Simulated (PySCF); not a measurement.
# [AgS2]-: relaxation and vibrations of the triplet

Aim: relax [AgS2]- as a triplet from a hand-made end-on geometry, check by its vibrations whether the end is a minimum, and collect its spectrum and constants.

Program: PySCF 2.14.0. Level of theory: PBE, basis Ag def2-SVPD with ECP28, S def2-SVPD, scalar-relativistic core potentials, no spin–orbit coupling, density fitting. These are calculated values, not measurements.

## Step 1: Starting geometry

3 atoms, charge -1, spin multiplicity 3.

Bond lengths: Ag1–S2 2.379 Å, S2–S3 2.047 Å. Angles: Ag1–S2–S3 119.9°.

```xyz
3
charge -1 multiplicity 3
Ag    0.0000    0.0000    0.0000
S     0.0000    0.0000    2.3793
S     1.7748    0.0000    3.3993
```

## Step 2: First SCF at the start

One driver script runs all steps and calls PySCF; scf.py shows how it sets up the SCF of each step. The optimiser is the driver's own. After this first run the driver tries any further starts and a stability analysis.

scf.py reads:

```python
from pyscf import gto, scf, dft
mol = gto.M(atom='''
Ag     0.000000     0.000000     0.000000
S      0.000000     0.000000     2.379300
S      1.774800     0.000000     3.399300''',
    basis={'Ag': 'def2-SVPD', 'S': 'def2-SVPD'},
    ecp={'Ag': 'def2-SVPD'},
    charge=-1, spin=2)
mf = dft.UKS(mol, xc='PBE')
mf.grids.atom_grid = (50, 194)
aux = {'Ag': 'def2-universal-JKFIT', 'S': 'def2-universal-JKFIT'}
mf = mf.density_fit(auxbasis=aux)
mf.conv_tol = 1e-08
mf.diis_space = 10
mf.max_cycle = 60
mf.init_guess = 'minao'
mf.verbose = 4
mf.kernel()
```

Command:

```sh
> OMP_NUM_THREADS=2 python axn.py task.json out
```

Output:

```text
init E= -930.602149469104
[... the frontier-level lines of each cycle are left out ...]
cycle= 1 E= -938.421430156136  delta_E= -7.82  |g|= 2.19  |ddm|= 5.58
cycle= 2 E= -879.487754859566  delta_E= 58.9  |g|= 7.52  |ddm|= 11.4
cycle= 3 E= -904.654162325361  delta_E= -25.2  |g|=  4.2  |ddm|= 26.1
cycle= 4 E= -941.168161129777  delta_E= -36.5  |g|= 1.53  |ddm|= 28.3
cycle= 5 E= -941.021181756227  delta_E= 0.147  |g|= 1.46  |ddm|= 3.23
cycle= 6 E= -942.791139421964  delta_E= -1.77  |g|= 0.257  |ddm|= 2.33
cycle= 7 E= -942.823379039478  delta_E= -0.0322  |g|= 0.157  |ddm|= 0.576
cycle= 8 E= -942.834790179723  delta_E= -0.0114  |g|= 0.0409  |ddm|= 0.274
cycle= 9 E= -942.835556023709  delta_E= -0.000766  |g|= 0.0178  |ddm|= 0.129
cycle= 10 E= -942.835796600831  delta_E= -0.000241  |g|= 0.00462  |ddm|= 0.0647
cycle= 11 E= -942.835808226112  delta_E= -1.16e-05  |g|= 0.00219  |ddm|= 0.0148
cycle= 12 E= -942.835811790351  delta_E= -3.56e-06  |g|= 0.000422  |ddm|= 0.00581
cycle= 13 E= -942.835811945619  delta_E= -1.55e-07  |g|= 0.000186  |ddm|= 0.00119
cycle= 14 E= -942.835811967493  delta_E= -2.19e-08  |g|= 4.01e-05  |ddm|= 0.000458
cycle= 15 E= -942.83581196929  delta_E= -1.8e-09  |g|= 1.41e-05  |ddm|= 0.000232
Extra cycle  E= -942.835811968249  delta_E= 1.04e-09  |g|= 3.8e-05  |ddm|= 0.000152
converged SCF energy = -942.835811968249  <S^2> = 2.0042314  2S+1 = 3.0028196
```

This step, with its further starts and checks, took 15 s on 2 threads of Arm Neoverse V1, shared host.

Energies from each starting density:

```csv
start,energy (Eh)
the minimal-basis guess,-942.835812
a thermally smeared density,-942.835812
a smeared PBE density,-942.835812
```

The test of internal stability and the other starts found no lower solution of this spin.

## Step 3: Relaxation: end-on start, triplet

The program finds Cs symmetry in the start, which this walk keeps. The walk stops when the largest gradient is under 0.0003 Eh/bohr and the energy has settled too.

scf.py, as its differences from that of step 2:

```diff
@@ -3,3 +3,3 @@
-Ag     0.000000     0.000000     0.000000
-S      0.000000     0.000000     2.379300
-S      1.774800     0.000000     3.399300''',
+Ag    -0.332129     0.000000    -1.081385
+S     -0.332129     0.000000     1.297915
+S      1.442671     0.000000     2.317915''',
@@ -16 +15,0 @@
-mf.init_guess = 'minao'
```

The optimiser's trace:

```csv
step,energy (Eh),change (kJ/mol),largest symmetric gradient (Eh/bohr)
0,-942.835812,0.00,0.01615
1,-942.836847,-2.72,0.01060
2,-942.837882,-5.43,0.00227
3,-942.837952,-5.62,0.00046
4,-942.837955,-5.63,0.00009
5,-942.837956,-5.63,0.00007
```

The walk took 10 s.

Positions (Å) and forces (eV/Å) along the way:

```
step 0
Ag  -0.332   0.000  -1.081   0.023   0.000  -0.729
S   -0.332   0.000   1.298   0.100   0.000   0.831
S    1.443   0.000   2.318  -0.122   0.000  -0.102
step 1
Ag  -0.328   0.000  -1.100   0.020   0.000  -0.501
S   -0.337   0.000   1.322   0.013   0.000   0.545
S    1.443   0.000   2.313  -0.034   0.000  -0.044
step 3
Ag  -0.315   0.000  -1.153  -0.002   0.000  -0.024
S   -0.359   0.000   1.387   0.000   0.000   0.020
S    1.452   0.000   2.301   0.002   0.000   0.004
step 5
Ag  -0.315   0.000  -1.157  -0.002   0.000  -0.002
S   -0.359   0.000   1.390   0.002   0.000  -0.002
S    1.453   0.000   2.301   0.001   0.000   0.004
```

End point (Cs, 5 steps, 5.6 kJ/mol gained): Ag–S 2.547 Å, S–S 2.029 Å; Ag–S–S 115.7°.

## Step 4: Frequencies

On the finer grid the gradient is checked again; gradients at displacements of ±0.02 bohr then give force constants and infrared intensities.

scf.py, as its differences from that of step 3:

```diff
@@ -3,3 +3,3 @@
-Ag    -0.332129     0.000000    -1.081385
-S     -0.332129     0.000000     1.297915
-S      1.442671     0.000000     2.317915''',
+Ag    -0.327965     0.000000    -1.128864
+S     -0.361338     0.000000     1.420774
+S      1.445730     0.000000     2.341933''',
@@ -10 +10 @@
-mf.grids.atom_grid = (50, 194)
+mf.grids.atom_grid = (75, 302)
@@ -13 +13 @@
-mf.conv_tol = 1e-08
+mf.conv_tol = 1e-10
```

The driver hands on the density of the step before, so the log starts near convergence.

Log of the central SCF (cycles and frontier levels):

```text
init E= -942.837956218603
[... the frontier-level lines of each cycle are left out ...]
cycle= 1 E= -942.837956218553  delta_E= 5.09e-11  |g|= 9.09e-06  |ddm|= 2.53e-05
Extra cycle  E= -942.837956218078  delta_E= 4.75e-10  |g|= 2.67e-05  |ddm|= 6.77e-05
converged SCF energy = -942.837956218078  <S^2> = 2.0042544  2S+1 = 3.0028349
```

The whole step took 40 s.

Geometry: Cs; Ag–S 2.550 Å, S–S 2.028 Å; Ag–S–S 116.3°.

Harmonic modes (main isotopes):

```csv
symmetry,ω (cm⁻¹),IR (km/mol),μ (u)
a',69,3.8,37.69
a',178,2.9,37.53
a',542,43.7,31.97
```

No imaginary mode, so this is a minimum.

Properties at this point:

```yaml
Dipole_moment_about_the_centre_of_mass: 2.49 D
Highest_occupied_level: 0.60 eV
Lowest_empty_level: 0.17 eV
Rotational_constants: 0.5223, 0.03954, 0.03676 cm⁻¹
Zero-point_energy: 4.7 kJ/mol
Principal_polarisabilities: 103.2, 127.3, 229.0 bohr³
Principal_traceless_quadrupole_moments_about_the_centre_of_mass: -24.27, 10.09, 14.18 D Å
Entropy_at_298.15_K_and_1_bar_electronic_part_spin_only: 325.3 J/(mol K)
Heat_capacity_Cp_at_298.15_K: 54.2 J/(mol K)
Enthalpy_at_298.15_K_above_0_K: 14.08 kJ/mol
Rotational_symmetry_number: 1
Spin_squared_⟨S²⟩: 2.004
```

Charges (e) and bond orders:

```
atom  Mulliken  Löwdin  polar tensor  spin (Mulliken)  Mayer order to Ag1
 Ag1     -0.40   -0.28         -0.37             0.80                   –
  S2     -0.13   -0.38         -0.09             0.55                0.34
  S3     -0.47   -0.34         -0.54             0.65                0.26
```

Outer orbital energies (eV). α occupied: -2.75, -2.73, -2.67, -2.67, -2.45, -0.80, -0.66, 0.60; empty: 2.45, 3.16, 3.40, 3.64. β occupied: -3.50, -3.13, -2.60, -2.59, -2.55, -2.40, -2.24, -0.32; empty: 0.17, 1.29, 2.78, 3.59.

Mulliken populations on Ag1 (outside its core potential): s 3.34, p 6.19, d 9.88, f 0.00.

## Step 5: Results

| quantity | value |
| --- | --- |
| minimum | triplet, Cs |
| geometry | Ag–S 2.550 Å, S–S 2.028 Å; Ag–S–S 116.3° |
| wavenumbers (cm⁻¹) | 69 (a'), 178 (a'), 542 (a') |
| dipole moment (centre of mass) | 2.49 D |
| highest occupied, lowest empty level (either spin) | 0.60, 0.17 eV |
| polar-tensor charge of Ag1 | -0.37 e |
| zero-point energy | 4.7 kJ/mol |
| entropy at 298.15 K | 325.3 J/(mol K) |
| ⟨S²⟩ | 2.004 |

**Reading.** The molecule stays Cs, as typed, and the end point is a minimum. An empty level of one spin lies below a filled level of the other, which hints that a lower spin is more stable. In the infrared the band at 542 cm⁻¹ (a') leads. Other starts or spin states, not run here, may lie lower. A highest occupied level above zero is common for anions with such functionals; it warns that the extra electron is poorly described. 

The search up to here took 65 s.
